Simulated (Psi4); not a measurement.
# UPBE/6-31G (sweep point 3) run of SiHClOF (SMILES O[Si](F)Cl)

What is the vertical ionisation energy of SiHClOF at UPBE/6-31G (sweep point 3)? 

Program for the calculation: Psi4 1.11.

### Step 1. The molecule

SiHClOF has 5 atoms, charge 0, and is taken as a doublet. SMILES: `O[Si](F)Cl`. The coordinates come from a PBE0-D4/def2-TZVP relaxation. This is one conformer, not always the lowest.

Bond lengths: O1–Si2 1.630 Å, Si2–F3 1.596 Å, Si2–Cl4 2.040 Å, O1–H5 0.960 Å. Angles: O1–Si2–F3 109.7°, O1–Si2–Cl4 106.8°, F3–Si2–Cl4 108.8°, Si2–O1–H5 117.9°.

### Step 2. The energy at UPBE/6-31G (sweep point 3)

Input file clfhosi.in:

```
memory 1600 MB

molecule m {
  0 2
  O     -0.00661404     2.15674443    -0.02551130
  Si     0.14796556    -0.80634614     0.80445641
  F      1.85098674    -2.32833156    -1.16558307
  Cl    -3.44893915    -2.18773593     0.66745127
  H      1.55070926     3.02658536    -0.35867002
  units au
  symmetry c1
}

set {
  basis                6-31G
  reference            uks
  puream               true
  scf_type             pk
  dft_radial_points    99
  dft_spherical_points 590
  maxiter              150
}

e_tot, wfn = energy("pbe", return_wfn=True)
```

Started as:

```
$ psi4 -n 1 clfhosi.in clfhosi.out
```

clfhosi.out:

```text
[...]
  Running in c1 symmetry.
[...]
  Nuclear repulsion =  217.611250544756160
[...]
  Multiplicity = 2
[...]
  Nalpha       = 25
  Nbeta        = 24
[...]
    Number of basis functions: 46
[...]
   @UKS iter   1:  -924.53613366013883    1.13787e-01   1.74316e-02 DIIS/ADIIS
[...]
   @UKS iter  10:  -924.78097787987315   -2.04932e-09   1.30816e-07 DIIS
[...]
   @S^2 Observed:                7.509393934E-01
[...]
    Orbital Energies [Eh]
    ---------------------
    Alpha Occupied:
       1A   -100.670798     2A    -65.538808     3A    -24.286812
       4A    -18.819054     5A     -9.190757     6A     -7.014788
       7A     -7.004581     8A     -7.004015     9A     -5.187086
      10A     -3.599031    11A     -3.597948    12A     -3.596017
      13A     -1.120062    14A     -0.983484    15A     -0.791587
      16A     -0.559366    17A     -0.475447    18A     -0.419353
      19A     -0.404105    20A     -0.379776    21A     -0.351861
      22A     -0.329423    23A     -0.308286    24A     -0.304500
      25A     -0.211453
    Alpha Virtual:
[...]
  @UKS Final Energy:  -924.78097787987315
   => Energetics <=
    Nuclear Repulsion Energy =            217.6112505447561603
    One-Electron Energy =               -1712.4326266993041372
    Two-Electron Energy =                 638.2468415685088985
    DFT Exchange-Correlation Energy =     -68.2064432938340417
    Empirical Dispersion Energy =           0.0000000000000000
    VV10 Nonlocal Energy =                  0.0000000000000000
    Total Energy =                       -924.7809778798731486
[...]
 Multipole Moments:
 ------------------------------------------------------------------------------------
     Multipole            Electronic (a.u.)      Nuclear  (a.u.)        Total (a.u.)
 ------------------------------------------------------------------------------------
 L = 1.  Multiply by 2.5417464519 to convert [e a0] to [Debye]
 Dipole X            :         -0.2262569            1.1356705            0.9094136
 Dipole Y            :         -2.5881142            3.2137269            0.6256127
 Dipole Z            :          0.0560659            0.1995461            0.2556120
 Magnitude           :                                                    1.1330321
[...]
```

It took 6 s on 1 thread of Intel Xeon 6975P-C (Granite Rapids), shared host; peak memory 0.51 GiB.

### Step 3. The singlet cation, same level

Input file job.dat:

```
memory 1600 MB

molecule system {
  1 1
  O     -0.00661404     2.15674443    -0.02551130
  Si     0.14796556    -0.80634614     0.80445641
  F      1.85098674    -2.32833156    -1.16558307
  Cl    -3.44893915    -2.18773593     0.66745127
  H      1.55070926     3.02658536    -0.35867002
  units au
  symmetry c1
}

set {
  basis 6-31G
  puream true
  scf_type pk
  dft_radial_points 99
  dft_spherical_points 590
}

E, wfn = energy('pbe', return_wfn=True)
print_variables()
```

Started as:

```
$ psi4 -i job.dat -o job.out -n 1
```

job.out:

```text
[...]
  Running in c1 symmetry.
[...]
  Nuclear repulsion =  217.611250544756160
[...]
  Multiplicity = 1
[...]
  Nalpha       = 24
  Nbeta        = 24
[...]
    Number of basis functions: 46
[...]
   @RKS iter   1:  -924.18505335743953    4.64867e-01   1.65693e-02 DIIS/ADIIS
[...]
   @RKS iter  10:  -924.44335088681828   -6.14705e-08   5.97846e-07 DIIS
[...]
    Orbital Energies [Eh]
    ---------------------
    Doubly Occupied:
       1A   -100.934869     2A    -65.849606     3A    -24.552081
       4A    -19.090589     5A     -9.452067     6A     -7.278835
       7A     -7.265232     8A     -7.263294     9A     -5.492079
      10A     -3.903680    11A     -3.902904    12A     -3.902224
      13A     -1.377731    14A     -1.242064    15A     -1.042315
      16A     -0.811983    17A     -0.725960    18A     -0.667910
      19A     -0.653810    20A     -0.627167    21A     -0.602270
      22A     -0.577344    23A     -0.547455    24A     -0.541530
[...]
  @RKS Final Energy:  -924.44335088681828
   => Energetics <=
    Nuclear Repulsion Energy =            217.6112505447561603
    One-Electron Energy =               -1699.3897743346346942
    Two-Electron Energy =                 625.1578139516296915
    DFT Exchange-Correlation Energy =     -67.8226410485694089
    Empirical Dispersion Energy =           0.0000000000000000
    VV10 Nonlocal Energy =                  0.0000000000000000
    Total Energy =                       -924.4433508868182798
[...]
 Multipole Moments:
 ------------------------------------------------------------------------------------
     Multipole            Electronic (a.u.)      Nuclear  (a.u.)        Total (a.u.)
 ------------------------------------------------------------------------------------
 L = 1.  Multiply by 2.5417464519 to convert [e a0] to [Debye]
 Dipole X            :          0.1001439            1.1356705            1.2358144
 Dipole Y            :         -2.3711771            3.2137269            0.8425498
 Dipole Z            :          0.6548803            0.1995461            0.8544263
 Magnitude           :                                                    1.7225480
[...]
```

Run time: 4.8 s. Hardware: 1 thread of Intel Xeon 6975P-C (Granite Rapids), shared host; peak memory 0.52 GiB.

### Step 4. What came out

Level: UPBE/6-31G (sweep point 3).

| quantity | value |
| --- | --- |
| doublet SiHClOF: total energy | -924.78098 Eh |
| doublet SiHClOF: dipole moment | 2.88 D |
| doublet SiHClOF: HOMO energy (highest over α and β) | -5.75 eV |
| doublet SiHClOF: LUMO energy (lowest over α and β) | -4.44 eV |
| doublet SiHClOF: ⟨S²⟩ | 0.751 |
| singlet cation: total energy | -924.44335 Eh |
| singlet cation: HOMO energy | -14.74 eV |
| singlet cation: LUMO energy | -12.56 eV |
| singlet cation: HOMO–LUMO gap | 2.18 eV |
| vertical ionisation energy (to the singlet cation) | 9.187 eV |

What this shows: Removing an electron at fixed nuclei costs 9.19 eV (886 kJ/mol). Only the singlet of the ionised species was computed; a triplet could lie lower.
